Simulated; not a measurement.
Runs of the program on CsLiCr2Te2S3. It takes space group R32 (No. 155, trigonal). Conventional cell: a = 6.639 Å, b = 6.639 Å, c = 20.639 Å, α = 90.00°, β = 90.00°, γ = 120.00°. Cs (site symmetry 32) is surrounded by 6 Te at 3.84 Å and 6 S at 4.04 Å and 2 Cr at 4.16 Å. Li (site symmetry 32) has 3 S at 2.41 Å as nearest neighbours. Around Cr (site symmetry 3) lie 3 S at 2.24 Å and 1 Te at 2.45 Å. Te (site symmetry 3) has 1 Cr at 2.45 Å as nearest neighbours. S (site symmetry 2) is surrounded by 2 Cr at 2.24 Å and 1 Li at 2.41 Å. The cell was built by a generator and needn't be a form met in nature.

```tsv
task	level	cell	k mesh	cutoff (eV)	points for each segment of the path	gap on the mesh (eV)	pressure (GPa)	moment (μB)	relaxed volume (Å³/atom)	largest force (eV/Å)
relaxation of cell and atoms	r2SCAN+D4	relaxed	4 × 4 × 4	500	-	none	0.0	4.00	(a)	-
relaxation of cell and atoms	LDA	relaxed	4 × 4 × 4	420	-	none	0.0	(c)	24.93	-
band structure	LDA	as given	5 × 5 × 5	420	10	none	(b)	4.00	-	0.48
relaxation of cell and atoms	BLYP	relaxed	4 × 4 × 4	420	-	none	0.0	4.00	38.37	-
band structure	BLYP	as given	5 × 5 × 5	420	10	none	2.1	4.00	-	0.20
```

Alike in all rows: potentials or basis built-in PAW; spin collinear, ferromagnetic start; smearing fermi-dirac 0.05 eV.

Task: Estimate the missing entries.

Result: (a) 27.66; (b) -3.9; (c) 3.99.

Caveats: only a ferromagnetic start was run, and an antiferromagnetic order may lie lower in energy; the PAW data sets come from PBE, with cores solved anew for the run's functional, which leaves a small shift of forces and pressure; the plane-wave basis is chosen anew once the cell has moved, so the energies of steps on either side of that aren't comparable (some runs); spin-orbit coupling is left out, which moves the levels of the heavy elements (some runs); the magnetic or orbital state may not be the lowest (some runs); pairwise dispersion overbinds metals, which lowers pressure and volume (some runs); the volume moved by over 15 % (some runs).

A k mesh can miss the band edges, and the runs leave out spin-orbit coupling on Cs, Te.

A gap of «none» marks a metal or a gap under the smearing width.

Runs at the PBE level aren't shown here.

Wall times with 9 atoms in the input: BLYP band structure, 17 s; BLYP cell relaxation, 77 s; LDA band structure, 78 s; LDA cell relaxation, 2 min; r2SCAN+D4 cell relaxation, 2.4 min. They ran on 8 threads of various AMD EPYC, Arm Neoverse and Intel Xeon processors. Launch command: `dft run input.yaml --threads 8 --pin off --max-ram 20480MiB --backend cpu --events-out ev --progress --plain --runs-dir out`. Each time covers all that its run computed. The hosts were shared with other jobs. The program was a development build.
